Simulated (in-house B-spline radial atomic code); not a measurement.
**Lr⁴⁸⁺: ionisation energy by several methods**

Wanted: one ionisation energy, Lr⁴⁸⁺ to configuration [Kr] 4d10 4f8, up the ladder of functionals.

Method: scalar-relativistic (X2C), several functionals, spin-polarised; spherical all-electron atom at the radial basis limit. Code: in-house B-spline radial atomic code version 1.

**1. The system**

```
element       : lawrencium (Z = 103)
charge        : +48
electrons     : 55
configuration : [Kr] 4d10 4f9
nucleus       : Fermi, rms radius 5.947 fm
```

The outer shells:

[Kr] 4d10 4f9
```
[Kr] core
4d [↑↓][↑↓][↑↓][↑↓][↑↓]
4f [↑↓][↑↓][↑ ][↑ ][↑ ][↑ ][↑ ]
```

Where spins are not typed, each open shell is filled with up spins first.

**2. revTPSS, a meta-GGA**

The run's settings:

```ini
Z = 103
electrons = 55.0
configuration = [Kr] 4d10 4f9
hamiltonian = x2c
method = revtpss,revtpss
spin_polarised = True
nucleus = fermi
rms_radius = 5.946506266393366
mass_number = 266
atomic_mass = 266.119874
speed_of_light = 137.035999084
```

From the run's result record (rounded, not every field):

```text
{
  "status": "converged",
  "scf [iteration, energy, orbital gradient]": [
    [1, -36112.900892, 0.163],
    [2, -36112.9059523, 0.00212],
    [3, -36112.9059594, 0.000865],
    [4, -36112.9059603, 0.000364],
    [5, -36112.9059605, 5.84e-05],
    [6, -36112.9059605, 1.24e-05],
    [7, -36112.9059605, 7.85e-06],
    [8, -36112.9059605, 1.89e-06],
    [9, -36112.9059605, 6.01e-07]
  ],
  "energy [hartree]": {"total": -36112.9059605, "kinetic": 47983.0528996, "nuclear": -92261.6488471, "coulomb": 8680.92896908, "xc": -515.238982108},
  "orbitals [hartree, bohr; first row names the columns]": [
    ["name", "occ", "eps", "<r>", "<r^2>", "<1/r>", "r_max"],
    ["1s up", 1.0, -5699.6371, 0.010411, 0.00016088, 184.16, 0.005358],
    ["1s down", 1.0, -5699.638, 0.010411, 0.00016088, 184.16, 0.005358],
    ["2s up", 1.0, -1175.6787, 0.046718, 0.002666, 45.04, 0.039875],
    ["2s down", 1.0, -1175.6697, 0.046717, 0.0026658, 45.041, 0.039875],
    ["2p up", 3.0, -957.91794, 0.045258, 0.002536, 29.029, 0.03456],
    ["2p down", 3.0, -957.90744, 0.045257, 0.0025358, 29.03, 0.03456],
    ["3s up", 1.0, -362.36572, 0.12288, 0.017457, 15.534, 0.11472],
    ["3s down", 1.0, -362.09542, 0.1228, 0.017434, 15.55, 0.11467],
    ["3p up", 3.0, -302.99507, 0.12895, 0.019424, 11.377, 0.11942],
    ["3p down", 3.0, -302.67504, 0.12884, 0.019393, 11.389, 0.11933],
    ["3d up", 5.0, -256.14628, 0.11931, 0.016613, 10.024, 0.098723],
    ["3d down", 5.0, -255.87801, 0.11919, 0.016577, 10.034, 0.098645],
    ["4s up", 1.0, -148.19358, 0.25842, 0.075497, 6.693, 0.25108],
    ["4s down", 1.0, -147.73717, 0.25867, 0.075632, 6.6793, 0.25116],
    ["4p up", 3.0, -127.92095, 0.27835, 0.088017, 5.2754, 0.2703],
    ["4p down", 3.0, -127.50592, 0.27866, 0.088202, 5.2652, 0.27039],
    ["4d up", 5.0, -109.8462, 0.28394, 0.092425, 4.6955, 0.27128],
    ["4d down", 5.0, -109.42585, 0.2844, 0.092707, 4.6851, 0.27143],
    ["4f up", 7.0, -93.750069, 0.26497, 0.079963, 4.3686, 0.2256],
    ["4f down", 2.0, -93.233464, 0.26558, 0.080368, 4.361, 0.22597]
  ],
  "sum_r [bohr^k]": {"-1": 963.4395, "1": 10.01313, "2": 2.664087},
  "radius_at_0.001 [bohr]": 0.866,
  "radius_enclosing [bohr]": {"0.5": 0.1577, "0.9": 0.35, "0.99": 0.4951},
  "slater [hartree]": {
    "F0(4d up,4d up)": 3.1599,
    "F2(4d up,4d up)": 1.6025,
    "F4(4d up,4d up)": 1.0888,
    "F0(4d up,4d down)": 3.1574,
    "F2(4d up,4d down)": 1.6018,
    "F4(4d up,4d down)": 1.0883,
    "F0(4d up,4f up)": 3.2471,
    "F2(4d up,4f up)": 1.6118,
    "F4(4d up,4f up)": 1.0454,
    "G1(4d up,4f up)": 1.641,
    "G3(4d up,4f up)": 1.136,
    "G5(4d up,4f up)": 0.83571,
    "F0(4d up,4f down)": 3.2438,
    "F2(4d up,4f down)": 1.6105,
    "F4(4d up,4f down)": 1.0446,
    "F0(4d down,4d down)": 3.1548,
    "F2(4d down,4d down)": 1.601,
    "F4(4d down,4d down)": 1.0878,
    "F0(4d down,4f up)": 3.2444,
    "F2(4d down,4f up)": 1.6109,
    "F4(4d down,4f up)": 1.0447,
    "F0(4d down,4f down)": 3.2412,
    "F2(4d down,4f down)": 1.6095,
    "F4(4d down,4f down)": 1.0439,
    "G1(4d down,4f down)": 1.6421,
    "G3(4d down,4f down)": 1.1356,
    "G5(4d down,4f down)": 0.83504,
    "F0(4f up,4f up)": 3.4126,
    "F2(4f up,4f up)": 1.8226,
    "F4(4f up,4f up)": 1.1933,
    "F6(4f up,4f up)": 0.87443,
    "F0(4f up,4f down)": 3.4087,
    "F2(4f up,4f down)": 1.8197,
    "F4(4f up,4f down)": 1.1912,
    "F6(4f up,4f down)": 0.87281,
    "F0(4f down,4f down)": 3.4049,
    "F2(4f down,4f down)": 1.8168,
    "F4(4f down,4f down)": 1.1891,
    "F6(4f down,4f down)": 0.8712
  },
  "ionisation_energy [hartree]": 94.7430833
}
```

Run time: 0.36 s. Hardware: 1 thread, shared host.

The run also solves the next ion with the same method; the record keeps the difference, ionisation_energy. radius_at_0.001 is where the density falls to 0.001 electrons per bohr³. Meta-GGA runs start from a PBE run whose iterations are not counted.

Radial density 4πr²n(r) and radial functions P(r) = rR(r):

```csv
r (bohr),4πr²n,4d down,4f down
0.000997,70.44,0.0002,0.0000
0.00143,94.68,0.0004,0.0000
0.00206,122.6,0.0009,0.0000
0.00297,149.8,0.0022,0.0000
0.00427,168.6,0.0056,0.0000
0.00614,170.7,0.0137,0.0002
0.00883,153.9,0.0335,0.0006
0.0127,134.2,0.0796,0.0021
0.0183,143.9,0.1813,0.0073
0.0263,188.6,0.3817,0.0244
0.0378,207.6,0.7191,0.0760
0.0543,170.2,1.1383,0.2143
0.0782,177.6,1.3472,0.5325
0.112,195.0,0.8233,1.0896
0.162,123.4,-0.6407,1.7740
0.233,128.4,-1.9799,2.0765
0.335,85.36,-1.8668,1.5873
0.481,13.26,-0.7745,0.6819
0.692,0.3137,-0.1173,0.1262
0.995,0.0006113,-0.0044,0.0068
```

Clear maxima of the radial density (full grid of the record): 0.0051, 0.038, 0.094, 0.23 bohr.

X-ray form factor of the spherical density:

```csv
sinθ/λ (1/Å),f (electrons)
0,55.000
0.1,54.804
0.2,54.223
0.3,53.273
0.4,51.985
0.6,48.547
0.8,44.288
1,39.626
1.4,30.592
1.8,23.504
2.5,16.554
4,10.749
6,6.174
```

**3. LDA (VWN5)**

Settings: those of step 2 with these lines changed.

```diff
@@ -4,3 +4,3 @@
 hamiltonian = x2c
-method = revtpss,revtpss
+method = lda,vwn
 spin_polarised = True
```

Result record:

```text
{
  "status": "converged",
  "iterations": 8,
  "energy [hartree]": {"total": -36095.1546407, "kinetic": 47934.2458788, "nuclear": -92211.975794, "coulomb": 8679.87637523, "xc": -497.301100755},
  "orbitals [hartree, bohr; first row names the columns]": [
    ["name", "occ", "eps", "<r>"],
    ["1s up", 1.0, -5692.0256, 0.010423],
    ["1s down", 1.0, -5692.0265, 0.010423],
    ["2s up", 1.0, -1174.4018, 0.046761],
    ["2s down", 1.0, -1174.3824, 0.046759],
    ["2p up", 3.0, -957.70565, 0.045267],
    ["2p down", 3.0, -957.68668, 0.045264],
    ["3s up", 1.0, -361.99234, 0.12299],
    ["3s down", 1.0, -361.67592, 0.12292],
    ["3p up", 3.0, -302.91633, 0.12899],
    ["3p down", 3.0, -302.57375, 0.12891],
    ["3d up", 5.0, -256.16367, 0.11931],
    ["3d down", 5.0, -255.8837, 0.1192],
    ["4s up", 1.0, -147.97273, 0.25844],
    ["4s down", 1.0, -147.52899, 0.25865],
    ["4p up", 3.0, -127.78413, 0.27843],
    ["4p down", 3.0, -127.37761, 0.27873],
    ["4d up", 5.0, -109.79144, 0.28401],
    ["4d down", 5.0, -109.39319, 0.28443],
    ["4f up", 7.0, -93.759691, 0.26498],
    ["4f down", 2.0, -93.288722, 0.26551]
  ],
  "sum_r [bohr^k]": {"-1": 962.8118, "1": 10.01477, "2": 2.665403},
  "ionisation_energy [hartree]": 94.8047487
}
```

It took 0.19 s on 1 thread, shared host.

**4. AM05, a GGA**

Settings: those of step 3 with these lines changed.

```diff
@@ -4,3 +4,3 @@
 hamiltonian = x2c
-method = lda,vwn
+method = am05
 spin_polarised = True
```

Result record:

```text
{
  "status": "converged",
  "iterations": 8,
  "energy [hartree]": {"total": -36097.8135526, "kinetic": 47945.8994152, "nuclear": -92223.9203393, "coulomb": 8680.20629798, "xc": -499.99892643},
  "orbitals [hartree, bohr; first row names the columns]": [
    ["name", "occ", "eps", "<r>"],
    ["1s up", 1.0, -5692.4127, 0.010421],
    ["1s down", 1.0, -5692.4136, 0.010421],
    ["2s up", 1.0, -1174.515, 0.046755],
    ["2s down", 1.0, -1174.4966, 0.046753],
    ["2p up", 3.0, -957.63146, 0.045269],
    ["2p down", 3.0, -957.61347, 0.045267],
    ["3s up", 1.0, -362.0189, 0.12297],
    ["3s down", 1.0, -361.70252, 0.1229],
    ["3p up", 3.0, -302.89203, 0.129],
    ["3p down", 3.0, -302.54686, 0.1289],
    ["3d up", 5.0, -256.14442, 0.11931],
    ["3d down", 5.0, -255.86426, 0.1192],
    ["4s up", 1.0, -147.98987, 0.25843],
    ["4s down", 1.0, -147.54566, 0.25864],
    ["4p up", 3.0, -127.78661, 0.27841],
    ["4p down", 3.0, -127.38106, 0.2787],
    ["4d up", 5.0, -109.79121, 0.28396],
    ["4d down", 5.0, -109.39166, 0.28438],
    ["4f up", 7.0, -93.755153, 0.26494],
    ["4f down", 2.0, -93.277034, 0.26548]
  ],
  "sum_r [bohr^k]": {"-1": 962.9763, "1": 10.01374, "2": 2.664522},
  "ionisation_energy [hartree]": 94.7920968
}
```

It took 0.19 s on 1 thread, shared host.

**5. LDA (PW92)**

Settings: those of step 4 with these lines changed.

```diff
@@ -4,3 +4,3 @@
 hamiltonian = x2c
-method = am05
+method = lda,pw
 spin_polarised = True
```

Result record:

```text
{
  "status": "converged",
  "iterations": 8,
  "energy [hartree]": {"total": -36095.1321745, "kinetic": 47934.2536414, "nuclear": -92211.9856325, "coulomb": 8679.87854202, "xc": -497.27872543},
  "orbitals [hartree, bohr; first row names the columns]": [
    ["name", "occ", "eps", "<r>"],
    ["1s up", 1.0, -5692.0254, 0.010423],
    ["1s down", 1.0, -5692.0263, 0.010423],
    ["2s up", 1.0, -1174.4015, 0.046761],
    ["2s down", 1.0, -1174.3821, 0.046759],
    ["2p up", 3.0, -957.70535, 0.045267],
    ["2p down", 3.0, -957.68637, 0.045264],
    ["3s up", 1.0, -361.99197, 0.12299],
    ["3s down", 1.0, -361.6755, 0.12292],
    ["3p up", 3.0, -302.91597, 0.12899],
    ["3p down", 3.0, -302.57332, 0.12891],
    ["3d up", 5.0, -256.1633, 0.11931],
    ["3d down", 5.0, -255.88328, 0.1192],
    ["4s up", 1.0, -147.97231, 0.25844],
    ["4s down", 1.0, -147.52848, 0.25865],
    ["4p up", 3.0, -127.78371, 0.27843],
    ["4p down", 3.0, -127.37709, 0.27873],
    ["4d up", 5.0, -109.791, 0.28401],
    ["4d down", 5.0, -109.39268, 0.28443],
    ["4f up", 7.0, -93.759268, 0.26498],
    ["4f down", 2.0, -93.288201, 0.26551]
  ],
  "sum_r [bohr^k]": {"-1": 962.8119, "1": 10.01477, "2": 2.665401},
  "ionisation_energy [hartree]": 94.804221
}
```

Wall time 0.23 s (1 thread, shared host).

**6. PW91, a GGA**

Settings: those of step 5 with these lines changed.

```diff
@@ -4,3 +4,3 @@
 hamiltonian = x2c
-method = lda,pw
+method = pw91,pw91
 spin_polarised = True
```

Result record:

```text
{
  "status": "converged",
  "iterations": 8,
  "energy [hartree]": {"total": -36119.8570822, "kinetic": 48001.7251018, "nuclear": -92281.1714408, "coulomb": 8681.84048056, "xc": -522.251223796},
  "orbitals [hartree, bohr; first row names the columns]": [
    ["name", "occ", "eps", "<r>"],
    ["1s up", 1.0, -5697.6124, 0.010412],
    ["1s down", 1.0, -5697.6132, 0.010412],
    ["2s up", 1.0, -1175.4591, 0.046722],
    ["2s down", 1.0, -1175.4468, 0.046721],
    ["2p up", 3.0, -957.97169, 0.045254],
    ["2p down", 3.0, -957.95918, 0.045252],
    ["3s up", 1.0, -362.28787, 0.12289],
    ["3s down", 1.0, -361.97645, 0.12282],
    ["3p up", 3.0, -302.99731, 0.12894],
    ["3p down", 3.0, -302.65503, 0.12885],
    ["3d up", 5.0, -256.18273, 0.11929],
    ["3d down", 5.0, -255.90927, 0.11917],
    ["4s up", 1.0, -148.10246, 0.25832],
    ["4s down", 1.0, -147.65137, 0.25854],
    ["4p up", 3.0, -127.85364, 0.27832],
    ["4p down", 3.0, -127.44419, 0.27863],
    ["4d up", 5.0, -109.82512, 0.28395],
    ["4d down", 5.0, -109.42195, 0.2844],
    ["4f up", 7.0, -93.767999, 0.26501],
    ["4f down", 2.0, -93.282737, 0.26559]
  ],
  "sum_r [bohr^k]": {"-1": 963.6782, "1": 10.01286, "2": 2.664317},
  "ionisation_energy [hartree]": 94.7972722
}
```

It took 0.19 s on 1 thread, shared host.

**7. Results**

| method | rung | total energy (hartree) | ΔSCF (eV) | −ε highest (eV) | ΔSCF less tabulated (eV) |
| --- | --- | --- | --- | --- | --- |
| LDA (VWN5) | LDA | -36095.1546 | 2579.77 | 2538.52 (4f down) | +109.77 |
| LDA (PW92) | LDA | -36095.1322 | 2579.75 | 2538.50 (4f down) | +109.75 |
| AM05 | GGA | -36097.8136 | 2579.42 | 2538.20 (4f down) | +109.42 |
| PW91 | GGA | -36119.8571 | 2579.57 | 2538.35 (4f down) | +109.57 |
| revTPSS | meta-GGA | -36112.9060 | 2578.09 | 2537.01 (4f down) | +108.09 |

What this shows: Against the tabulated ionisation energy, 2470 ± 120 eV (tabulated theoretical; NIST Atomic Spectra Database), the best here is revTPSS (+108.09 eV) and the worst LDA (VWN5) (+109.77 eV, or 4.4 %). Mean absolute error by rung (exchange-only levels left out): LDA 109.76 eV, GGA 109.49 eV, meta-GGA 108.09 eV. The table's own uncertainty is as large as these misses, so the order means little. All methods miss on the same side by much the same amount, which points to something that they share. Relativistic terms that these runs lack can be as large as the gaps between close methods, so the nearest may be so by luck. Spin-orbit coupling is left out. Open shells are averaged (over orientations, and over spins where the run is restricted), while tables refer to the lowest levels.

Members of this set that are not shown: 2 used exact exchange with fractional occupations of an open shell, which is unsound here.

Cost against accuracy (CPU time on one thread of a shared host; * marks runs that also wrote radial tables):

| method | CPU time | miss (eV) |
| --- | --- | --- |
| LDA (VWN5)* | 0.19 s | +109.77 |
| AM05 | 0.19 s | +109.42 |
| PW91 | 0.19 s | +109.57 |
| LDA (PW92) | 0.23 s | +109.75 |
| revTPSS* | 0.36 s | +108.09 |
